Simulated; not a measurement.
**SiNi: what a guessed cell relaxes into**

Aim: relax a trial structure of SiNi and see where it ends.

Method: DFT PBE, scalar-relativistic, plane waves, PAW.

## Step 1: The starting structure

The structure is cubic, space group Fm-3m (No. 225). Conventional cell: a = 4.340 Å, b = 4.340 Å, c = 4.340 Å, α = 90.00°, β = 90.00°, γ = 90.00°. Si (site symmetry m-3m) is surrounded by 6 Ni at 2.17 Å. Ni (site symmetry m-3m) has 6 Si at 2.17 Å in its first shell of neighbours.

As a file:

```
CELL_PARAMETERS angstrom
0.00000 2.16996 2.16996
2.16996 0.00000 2.16996
2.16996 2.16996 0.00000
ATOMIC_POSITIONS crystal
Si 0.00000 0.00000 0.00000
Ni 0.50000 0.50000 0.50000
```

Recipe of the guess: species swapped into a database cell of WN (Fm-3m, No. 225), with Si on the W sites and Ni on the N sites. Lengths come from tabulated atomic sizes and are only a guess.

## Step 2: A first look at the guess

input.yaml reads:

```yaml
crystal:
  lattice:
    - [0.0, 2.16996269, 2.16996269]
    - [2.16996269, 0.0, 2.16996269]
    - [2.16996269, 2.16996269, 0.0]
  atoms:
    - { symbol: Si, position: [0.0, 0.0, 0.0] }
    - { symbol: Ni, position: [0.5, 0.5, 0.5], spin: 2.0 }
basis:
  ecutwfc: 420
kpoints:
  mp_grid: { grid: [6, 6, 6] }
hamiltonian:
  xc: pbe
scf:
  occupations: { method: gaussian, width: 0.1 }
  lower_state_search: "off"
output:
  forces: true
  stress: true
  eigenvalues: true
  populations: true
magnetization:
  spin_polarized: true
```

Started as:

```console
$ dft run input.yaml --threads 1 --pin off --max-ram 2560MiB --backend cpu --events-out ev --progress --plain --runs-dir out
```

Log, cut to the lines that bear on the results:

```text
Warning: RAYON_NUM_THREADS=1 ignored (pool sized by the plan → 1); use --threads N
[...]
Pseudopotentials: kind: paw
Pseudopotential: Si, paw, valence charge 4, recommended cutoff 420 eV (normal), Si.paw
Pseudopotential: Ni, paw, valence charge 18, recommended cutoff 420 eV (normal), Ni.paw
Functional definition: PBE
[...]
Crystal: 2 atoms, lattice volume = 20.436 Å³
Basis set: ecut = 420 eV, 411 PW (Γ), exchange–correlation on 48×48×48 points (8 copies of the dense FFT grid, shifted against one another)
Bands: 16, of which v1, the nominal top of the filled ones, is band 11 counted from 1 (10 counted from 0)
Symmetry: 48 space group operations
Space group: Fm-3m (ITA 225), of the structure as read, at distance tolerance 2.7e-5 Å
Magnetic group: BNS 225.116 (UNI 1618), of the structure as read, at distance tolerance 2.7e-5 Å
k-points: 16 of 216
[...]
Starting moments: Σ|m| = 2 μB on 1 of 2 sites
[...]
SCF iter   1: F=—  HF=-6473.992656 eV  |F-HF|=—  |Δ(HF+E_count)|=         —  Δρ=1.92e-1 (↑1.20e-1 ↓1.92e-1)  dr2=1.10e0  dr2_m=4.50e0  M=0.478 μB ∫|m|=0.486 μB  β_m=0.30  ethr=3.10e-3  ⟨swp⟩=4.7  Hψ=2448  notcnv=0
[...]
spin-set hold released at iteration 2 (the charge has settled, or the pull on large starting moments outlasts its swing): the magnetisation degrees of freedom join the quasi-Newton model from the next iteration; the mixer history was flushed
[...]
SCF iter  11: F=-6474.447704 eV  HF=-6474.447704 eV  |F-HF|=1.27e-11  |Δ(HF+E_count)|=   1.18e-9  Δρ=3.83e-7 (↑2.76e-7 ↓3.83e-7)  dr2=6.57e-12  dr2_m=1.86e-11  M=-0.000 μB ∫|m|=0.000 μB  ethr=1.00e-12  ⟨swp⟩=1.0  Hψ=1405  notcnv=0
WARN: the starting moments were not kept: the SCF closed with an absolute magnetisation of 5.1e-6 μB, where they sum to 2 μB in size (1 site). That is at most 0.1 of that sum. Measured as dr2_m measures the in/out step, that magnetisation stands 1.3e-11 eV from none, at or under the [...]
SCF converged after 11 iterations
Magnetization: -0.0000 μB (11.0000 up, 11.0000 down)
Absolute magnetization: 0.0000 μB (∫|ρ↑−ρ↓|, with the PAW one-centre terms)
Spin contamination: 0.0000 ħ² per cell (⟨S²⟩ above its minimum at these occupations)
Per-site moments (μB) at R_I (Å): [(-1.5199982069239047e-6, 0.8951096096250002), (-1.929326612690266e-6, 0.8951096096250002)]
Free energy (F): -6474.447704 eV
[...]
E sigma→0 (E₀):  -6474.444101 eV
Entropy (-TS):   -0.007206 eV (-3.603 meV/atom)
Fermi energy:    18.279498 eV
[...]
--- Forces (eV/Å), atoms counted from 1 ---
  atom   1  Si    -0.00000000     0.00000000    -0.00000000
  atom   2  Ni     0.00000000    -0.00000000    -0.00000000
[...]
--- Stress (GPa, compression-positive) ---
       67.875309      -0.000000       0.000000
        0.000000      67.875309       0.000000
       -0.000000       0.000000      67.875309
  P = ⅓ Tr σ = 67.8753 GPa (678.753 kbar)
--- Band table (eV; the first three rows and the last of 32) ---
  k-point 0 ↑: bands = ["-86.1574", "-46.5862", "-46.5862", "-46.5862", "3.7237", "14.3284", "14.3284", "14.3284", "14.4501", "14.4501", "23.3454", "23.3454", "23.3454", "29.1144", "29.1144", "29.1144"]
[...]
--- Löwdin populations: 2 sites ---
  site symbol       q [e]    m [muB]
     0     Si      4.2033    -0.0000
     1     Ni     17.5918    -0.0000
  spilling = 0.009313 (of n_electrons = 22.000000)
```

It took 2.9 s on 1 thread of Intel Xeon Platinum 8175M at 2.50GHz (Skylake/Cascade Lake), shared host; peak memory 0.31 GiB.

By site:

```tsv
atom	Löwdin electrons
Si1	4.20
Ni2	17.59
```

The Löwdin counts miss 0.21 of the 22 electrons, which the atomic orbitals do not span, so they are no charges.

Read-out: pressure 67.9 GPa, largest force 0.00 eV/Å, gap on this mesh none (metal). A cheap, loose relaxation comes first.

## Step 3: Coarse relaxation

Changes to input.yaml since step 2:

```diff
@@ -24 +24,6 @@
   spin_polarized: true
+relax:
+  adjacent_minimum: "off"
+  f_tol: 0.04
+  max_steps: 70
+  cell: { stress_tol: 0.4 }
```

Started as:

```console
$ dft run input.yaml --threads 1 --pin off --max-ram 2560MiB --backend cpu --events-out ev --progress --plain --runs-dir out
```

Log:

```text
Warning: RAYON_NUM_THREADS=1 ignored (pool sized by the plan → 1); use --threads N
Engine: dft, x86_64-unknown-linux-gnu
[... 4 set-up lines as earlier in the session ...]
  parameter kappa = 0.804
  parameter beta = 0.06672455060314922
  exchange = pbe_x(kappa = kappa, mu = beta*pi^2/3)
  correlation = pbe_c(beta = beta)
Crystal: 2 atoms, lattice volume = 20.436 Å³
Basis set: ecut = 420 eV, 411 PW (Γ), exchange–correlation on 48×48×48 points (8 copies of the dense FFT grid, shifted against one another)
Bands: 16, of which v1, the nominal top of the filled ones, is band 11 counted from 1 (10 counted from 0)
[... 2 set-up lines as earlier in the session ...]
Magnetic group: BNS 225.116 (UNI 1618), of the structure as read, at distance tolerance 2.7e-5 Å
k-points: 16 of 216
Non-local potential: Si, projectors of the file, l = 0: 2, l = 1: 2, l = 2: 2
Non-local potential: Ni, projectors of the file, l = 0: 3, l = 1: 2, l = 2: 3, l = 3: 1
PAW form: soft (Blöchl's): semilocal exchange-correlation on the pseudo side does not see the compensation charge
PAW one-centre angular grid: Si, 110 points (default); XC on 64 Gauss nodes
PAW one-centre angular grid: Ni, 590 points (default); XC on 64 Gauss nodes
Initial density: superposition of atomic densities (chi_scale 0.1, normalization cell)
Starting moments: Σ|m| = 2 μB on 1 of 2 sites
Initial wavefunctions: pseudopotential atomic-orbital guess
Functional: x = pbe(κ = 0.804, μ = 0.2195149727645171), c = pbe(β = 0.06672455060314922)
SCF iter   1: F=—  HF=-6473.992656 eV  |F-HF|=—  |Δ(HF+E_count)|=         —  Δρ=1.92e-1 (↑1.20e-1 ↓1.92e-1)  dr2=1.10e0  dr2_m=4.50e0  M=0.478 μB ∫|m|=0.486 μB  β_m=0.30  ethr=3.10e-3  ⟨swp⟩=4.7  Hψ=2448  notcnv=0
preconditioner: auto → none  [metal: Δε(μ)=0.089 eV  Ē_g=12.157 eV  σ=0.100 eV  W_gap=0.42  n_scr=8 (ndim 8)  ℏωp=30.7 eV  f_vac=0.000  D(μ)=1.32/eV (n_scr^D=14)  sad-step TF]
SCF iter   2: F=—  HF=-6473.864729 eV  |F-HF|=—  |Δ(HF+E_count)|=   1.28e-1  Δρ=1.53e-1 (↑1.53e-1 ↓1.51e-1)  dr2=1.24e-1  dr2_m=4.27e0  M=0.481 μB ∫|m|=0.523 μB  β_m=0.30  ethr=3.10e-3  ⟨swp⟩=2.8  Hψ=1039  notcnv=0  defer=26
Mixer restart at iter 2: flushing history
spin-set hold released at iteration 2 (the charge has settled, or the pull on large starting moments outlasts its swing): the magnetisation degrees of freedom join the quasi-Newton model from the next iteration; the mixer history was flushed
SCF iter   3: F=—  HF=-6474.077678 eV  |F-HF|=—  |Δ(HF+E_count)|=   2.13e-1  Δρ=1.18e-1 (↑1.17e-1 ↓1.18e-1)  dr2=5.64e-2  dr2_m=2.56e0  M=0.381 μB ∫|m|=0.426 μB  β_m=0.65  ethr=5.62e-4  ⟨swp⟩=2.4  Hψ=684  notcnv=0  defer=27
SCF iter   4: F=—  HF=-6474.486967 eV  |F-HF|=—  |Δ(HF+E_count)|=   4.09e-1  Δρ=3.32e-2 (↑3.32e-2 ↓1.32e-2)  dr2=3.01e-1  dr2_m=2.04e-2  M=0.019 μB ∫|m|=0.057 μB  β_m=0.55  ethr=2.57e-4  ⟨swp⟩=2.7  Hψ=1018  notcnv=0  defer=27
SCF iter   5: F=—  HF=-6474.450022 eV  |F-HF|=—  |Δ(HF+E_count)|=   3.69e-2  Δρ=1.54e-2 (↑1.65e-3 ↓1.54e-2)  dr2=2.39e-2  dr2_m=1.11e-2  M=0.012 μB ∫|m|=0.044 μB  β_m=0.57  ethr=2.57e-4  ⟨swp⟩=2.3  Hψ=1041  notcnv=0  defer=27
SCF iter   6: F=—  HF=-6474.447255 eV  |F-HF|=—  |Δ(HF+E_count)|=   2.77e-3  Δρ=2.56e-3 (↑1.34e-3 ↓2.56e-3)  dr2=2.38e-4  dr2_m=6.37e-4  M=-0.009 μB ∫|m|=0.016 μB  β_m=0.73  ethr=1.09e-4  ⟨swp⟩=2.2  Hψ=851  notcnv=0  defer=23
SCF iter   7: F=—  HF=-6474.447674 eV  |F-HF|=—  |Δ(HF+E_count)|=   4.19e-4  Δρ=6.05e-4 (↑5.14e-4 ↓6.05e-4)  dr2=6.20e-5  dr2_m=2.87e-5  M=-0.007 μB ∫|m|=0.007 μB  β_m=0.80  ethr=1.08e-6  ⟨swp⟩=2.0  Hψ=767  notcnv=0  defer=23
SCF iter   8: F=—  HF=-6474.447700 eV  |F-HF|=—  |Δ(HF+E_count)|=   2.56e-5  Δρ=1.31e-4 (↑1.29e-4 ↓1.31e-4)  dr2=3.27e-8  dr2_m=3.15e-6  M=-0.002 μB ∫|m|=0.002 μB  β_m=0.90  ethr=2.82e-7  ⟨swp⟩=2.0  Hψ=692  notcnv=0  defer=23
iter 9 did not close the SCF: its close was put off for a magnetic moment that had not settled (scf_convergence_deferred on its scf_iter line)
SCF iter   9: F=-6474.447704 eV  HF=-6474.447704 eV  |F-HF|=4.85e-8  |Δ(HF+E_count)|=   4.14e-6  Δρ=2.90e-5 (↑9.40e-6 ↓2.90e-5)  dr2=8.58e-8  dr2_m=5.54e-8  M=-0.000 μB ∫|m|=0.000 μB  β_m=0.95  ethr=1.49e-10  ⟨swp⟩=7.4  Hψ=2461  notcnv=0
iter 10 did not close the SCF: its close was put off for a magnetic moment that had not settled (scf_convergence_deferred on its scf_iter line)
SCF iter  10: F=-6474.447704 eV  HF=-6474.447704 eV  |F-HF|=7.07e-10  |Δ(HF+E_count)|=   3.95e-8  Δρ=1.78e-6 (↑1.78e-6 ↓1.67e-6)  dr2=1.44e-10  dr2_m=5.32e-10  M=-0.000 μB ∫|m|=0.000 μB  β_m=0.98  ethr=1.49e-10  ⟨swp⟩=2.2  Hψ=1632  notcnv=0
SCF iter  11: F=-6474.447704 eV  HF=-6474.447704 eV  |F-HF|=1.27e-11  |Δ(HF+E_count)|=   1.18e-9  Δρ=3.83e-7 (↑2.76e-7 ↓3.83e-7)  dr2=6.57e-12  dr2_m=1.86e-11  M=-0.000 μB ∫|m|=0.000 μB  ethr=1.00e-12  ⟨swp⟩=1.0  Hψ=1405  notcnv=0
WARN: the starting moments were not kept: the SCF closed with an absolute magnetisation of 5.1e-6 μB, where they sum to 2 μB in size (1 site). That is at most 0.1 of that sum. Measured as dr2_m measures the in/out step, that magnetisation stands 1.3e-11 eV from none, at or under the dr2_threshold of 1.0e-7 eV: it is no larger than a step whose dr2_m would equal this threshold. The system may hold no moment; this SCF shows only that its start led to no more than that. To try another start: raise the starting moments (crystal.atoms[].spin, magnetization.per_species, magnetization.initial_magnetization, or on a non-collinear deck that types none of these the spinor_matrix: blocks that start its atoms; where the total moment is fixed, keep their sum and leave initial_magnetization as it is; typed ones take the place of any that the run laid by itself, positive ones on a crystal's lanthanoids without a Hubbard term where scf.initial_density.shell_occupations: [] is typed) or, if the notice of its spin-set hold's release reads "site moments contracting" or "site moments show no strong build", lengthen the hold (scf.mixing.spin_hold: { on: { confirm: 4 } }). Each may lead to a state that holds a moment. A second SCF, from the converged charge density, with the starting moments and any scf.initial_density.shell_occupations laid on it anew, would have followed, and was not run: the deck does not ask for one (magnetization.retry_lost_moments is false, the default). To let it run, set magnetization.retry_lost_moments: true and run the deck again, where that key's refused combinations let it; where memory then withholds it, that run's warning says so.
SCF 1 converged in 11 iterations: F = -6474.447704 eV  dr2 = 6.57e-12
relax step   1: F+E_penalty+E_count = -6474.44770411 eV  Δ(F+E_penalty+E_count) = +0.000e0 eV  max|allowed force component| = 3.885e-29 eV/Å  Δτ_max = 0.0000 Å  P = +67.875 GPa  Ω = 20.436 Å³  (11 SCF iters, dr2 threshold 1.00e-7 eV, accepted)
[... from here on, the SCF cycles and remarks between the steps are left out ...]
relax step   2: F+E_penalty+E_count = -6475.24860437 eV  Δ(F+E_penalty+E_count) = -8.009e-1 eV  max|allowed force component| = 9.614e-30 eV/Å  Δτ_max = 0.0000 Å  P = +25.258 GPa  Ω = 23.331 Å³  energy of the carried Pulay correction = -1.238e-3 eV  (10 SCF iters, dr2 threshold 2.00e-7 eV, accepted)
relax step   3: F+E_penalty+E_count = -6475.45122060 eV  Δ(F+E_penalty+E_count) = -2.026e-1 eV  max|allowed force component| = 1.975e-29 eV/Å  Δτ_max = 0.0000 Å  P = +6.559 GPa  Ω = 25.463 Å³  energy of the carried Pulay correction = -2.050e-3 eV  (10 SCF iters, dr2 threshold 2.00e-7 eV, accepted)
relax step   4: F+E_penalty+E_count = -6475.47011666 eV  Δ(F+E_penalty+E_count) = -1.890e-2 eV  max|allowed force component| = 3.837e-29 eV/Å  Δτ_max = 0.0000 Å  P = -0.966 GPa  Ω = 26.618 Å³  energy of the carried Pulay correction = -2.460e-3 eV  (10 SCF iters, dr2 threshold 2.00e-7 eV, accepted)
relax step   5: F+E_penalty+E_count = -6475.47065896 eV  Δ(F+E_penalty+E_count) = -5.423e-4 eV  max|allowed force component| = 1.284e-29 eV/Å  Δτ_max = 0.0000 Å  P = +0.003 GPa  Ω = 26.457 Å³  energy of the carried Pulay correction = -2.404e-3 eV  (9 SCF iters, dr2 threshold 2.00e-7 eV, accepted)
relax step   6: F+E_penalty+E_count = -6475.48725793 eV  Δ(F+E_penalty+E_count) = -1.660e-2 eV  max|allowed force component| = 2.935e-29 eV/Å  Δτ_max = 0.0000 Å  P = +1.361 GPa  Ω = 26.457 Å³  stress off target by 1.36e0 GPa  SCF on the basis re-selected at this cell (its energy is not comparable with the rows above)  (7 SCF iters)
relax step   7: F+E_penalty+E_count = -6475.48826079 eV  Δ(F+E_penalty+E_count) = -1.003e-3 eV  max|allowed force component| = 1.959e-29 eV/Å  Δτ_max = 0.0000 Å  P = +0.159 GPa  Ω = 26.682 Å³  energy of the carried Pulay correction = -6.161e-5 eV  (9 SCF iters, dr2 threshold 2.00e-7 eV, accepted)
relax step   8: F+E_penalty+E_count = -6475.48833010 eV  Δ(F+E_penalty+E_count) = -6.931e-5 eV  max|allowed force component| = 1.308e-29 eV/Å  Δτ_max = 0.0000 Å  P = +0.153 GPa  Ω = 26.682 Å³  stress off target by 1.53e-1 GPa  SCF on the basis re-selected at this cell (its energy is not comparable with the rows above)  (5 SCF iters)
basis re-selected at this cell: Δ(F+E_penalty+E_count) = -6.931e-5 eV, ΔP = -0.007 GPa vs the last step (what re-selecting the basis moved, of the pressure what is left beyond the Pulay correction that the steps carried, after the strain that the cell walked since its last selection, with what the two solves' SCF thresholds leave and, on support functions, any second-order correction that the steps lacked; it is no measure of the basis error at this ecutwfc). This SCF's stress stands 1.53e-1 GPa from its target on what of the cell is left free (relax.cell.stress_tol is 4.00e-1 GPa) and its largest allowed force component is 1.31e-29 eV/Å (relax.f_tol is 4.00e-2 eV/Å): within both
SCF converged after 5 iterations
Magnetization: 0.0000 μB (11.0000 up, 11.0000 down)
Absolute magnetization: 0.0000 μB (∫|ρ↑−ρ↓|, with the PAW one-centre terms)
Spin contamination: 0.0000 ħ² per cell (⟨S²⟩ above its minimum at these occupations)
Per-site moments (μB) at R_I (Å): [(6.781754471643351e-7, 0.9783383540469487), (2.2974979134956426e-6, 0.9783383540469487)]
Free energy (F): -6475.488330 eV
Harris-Foulkes:  -6475.488330 eV  (|F-HF|=4.91e-11)
Internal energy: -6475.475148 eV  (E = F + TS)
E sigma→0 (E₀):  -6475.481739 eV
Entropy (-TS):   -0.013182 eV (-6.591 meV/atom)
Fermi energy:    12.985533 eV
--- Per-component energies (eV) ---
  E_band       = -355.326005
  E_kinetic    = 325.801724
  E_local      = -4494.289727  (includes V_loc(G=0)·N_el)
  E_nonlocal   = 662.778130
  E_hartree    = 1919.795524
  E_xc         = -140.687674
  E_vxc        = -157.030205  (∫ρ·V_xc dr)
  E_paw        = -2144.598036  (= ΣΔE_a)
  E_vpaw       = -532.179436  (= ΣTr[D̂ρ^β])
  E_aug_tail   = 0.000418  (compensation charges beyond the density's cutoff)
  E_ewald      = -2604.275507
  E_smearing   = -0.013182  (= −TS)
  E_closure    = 0.000000  (closes the sum)
  Σ components = -6475.488330   (vs F -6475.488330, Δ=0.00e0)
--- Forces (eV/Å), atoms counted from 1 ---
  atom   1  Si    -0.00000000     0.00000000    -0.00000000
  atom   2  Ni     0.00000000    -0.00000000    -0.00000000
  max |Σ_I F_I| component: 2.43e-29 eV/Å
--- Stress (GPa, compression-positive) ---
        0.152603       0.000000       0.000000
        0.000000       0.152603       0.000000
       -0.000000       0.000000       0.152603
  P = ⅓ Tr σ = 0.1526 GPa (1.526 kbar)
--- Band table (eV; the first three rows and the last of 32) ---
  k-point 0 ↑: bands = ["-90.5737", "-50.9836", "-50.9836", "-50.9836", "0.8629", "10.3828", "10.3828", "10.3828", "10.4036", "10.4036", "16.8544", "16.8544", "16.8544", "22.9002", "22.9002", "22.9002"]
  k-point 1 ↑: bands = ["-90.5737", "-50.9852", "-50.9839", "-50.9839", "1.4018", "10.0613", "10.1603", "10.1603", "10.5525", "10.5525", "14.6671", "17.0881", "17.0881", "21.4502", "22.9238", "22.9238"]
  k-point 2 ↑: bands = ["-90.5735", "-50.9883", "-50.9845", "-50.9845", "2.9631", "8.4943", "9.7380", "9.7380", "10.9159", "10.9159", "12.2362", "17.6810", "17.6810", "20.0789", "20.7054", "20.7054"]
  k-point 15 ↓: bands = ["-90.5733", "-50.9886", "-50.9869", "-50.9862", "5.6423", "8.2633", "9.0591", "9.7013", "11.2994", "11.5481", "11.7698", "12.1926", "12.5164", "19.7475", "21.0464", "25.4587"]
--- Relaxed structure (6 steps of the walk, 6 accepted, 2 SCFs on fresh bases) ---
  F+E_penalty+E_count = -6475.48833010 eV   max|allowed force component| = 1.308e-29 eV/Å   (the final SCF, on the basis selected at the relaxed cell)
  cell:  # Å, volume = 26.6824 Å³
    - [2.009487341082554e-33, 2.371729343144118, 2.371729343144118]
    - [2.371729343144118, 1.2738430126145422e-33, 2.371729343144118]
    - [2.371729343144118, 2.371729343144118, -7.165366921259425e-34]
  atoms:
    - { symbol: Si, position: [2.2188514499151258e-35, -2.2188514499163868e-35, -3.143372887381963e-35] }
    - { symbol: Ni, position: [0.5, 0.5, 0.5] }
--- Löwdin populations: 2 sites ---
  site symbol       q [e]    m [muB]
     0     Si      4.2666     0.0000
     1     Ni     17.5563     0.0000
  spilling = 0.008049 (of n_electrons = 22.000000)
```

Run time: 14 s. Hardware: 1 thread of Intel Xeon Platinum 8175M at 2.50GHz (Skylake/Cascade Lake), shared host; peak memory 0.34 GiB.

Step by step:

```csv
step,energy from step 1 (eV/cell),largest force component (eV/Å),pressure (GPa),volume (Å³)
1,0.0000,0.0000,67.88,20.44
2,-0.8009,0.0000,25.26,23.33
3,-1.0035,0.0000,6.56,25.46
4,-1.0224,0.0000,-0.97,26.62
5,-1.0230,0.0000,0.00,26.46
6,-1.0396,0.0000,1.36,26.46
7,-1.0406,0.0000,0.16,26.68
8,-1.0406,0.0000,0.15,26.68
```

Step 1 is the start. Steps 6, 8 each repeat the geometry before them on a plane-wave basis chosen anew, so the energy can jump there without any move.

Lengths and angles in the start's conventional setting:

|  | before | after | change |
| --- | --- | --- | --- |
| a (Å) | 4.340 | 4.743 | +9.3 % |
| b (Å) | 4.340 | 4.743 | +9.3 % |
| c (Å) | 4.340 | 4.743 | +9.3 % |
| volume (Å³/atom) | 10.22 | 13.34 | +30.6 % |
| shortest distance (Å) | 2.170 | 2.372 | +9.3 % |
| space group (0.01 Å) | Fm-3m | Fm-3m | same |

The run keeps the 48 symmetry operations of the start, so it could not have lowered the symmetry.

By site:

```tsv
atom	Löwdin electrons
Si1	4.27
Ni2	17.56
```

The Löwdin counts miss 0.18 of the 22 electrons, which the atomic orbitals do not span, so they are no charges.

[end of part 1 of 2]
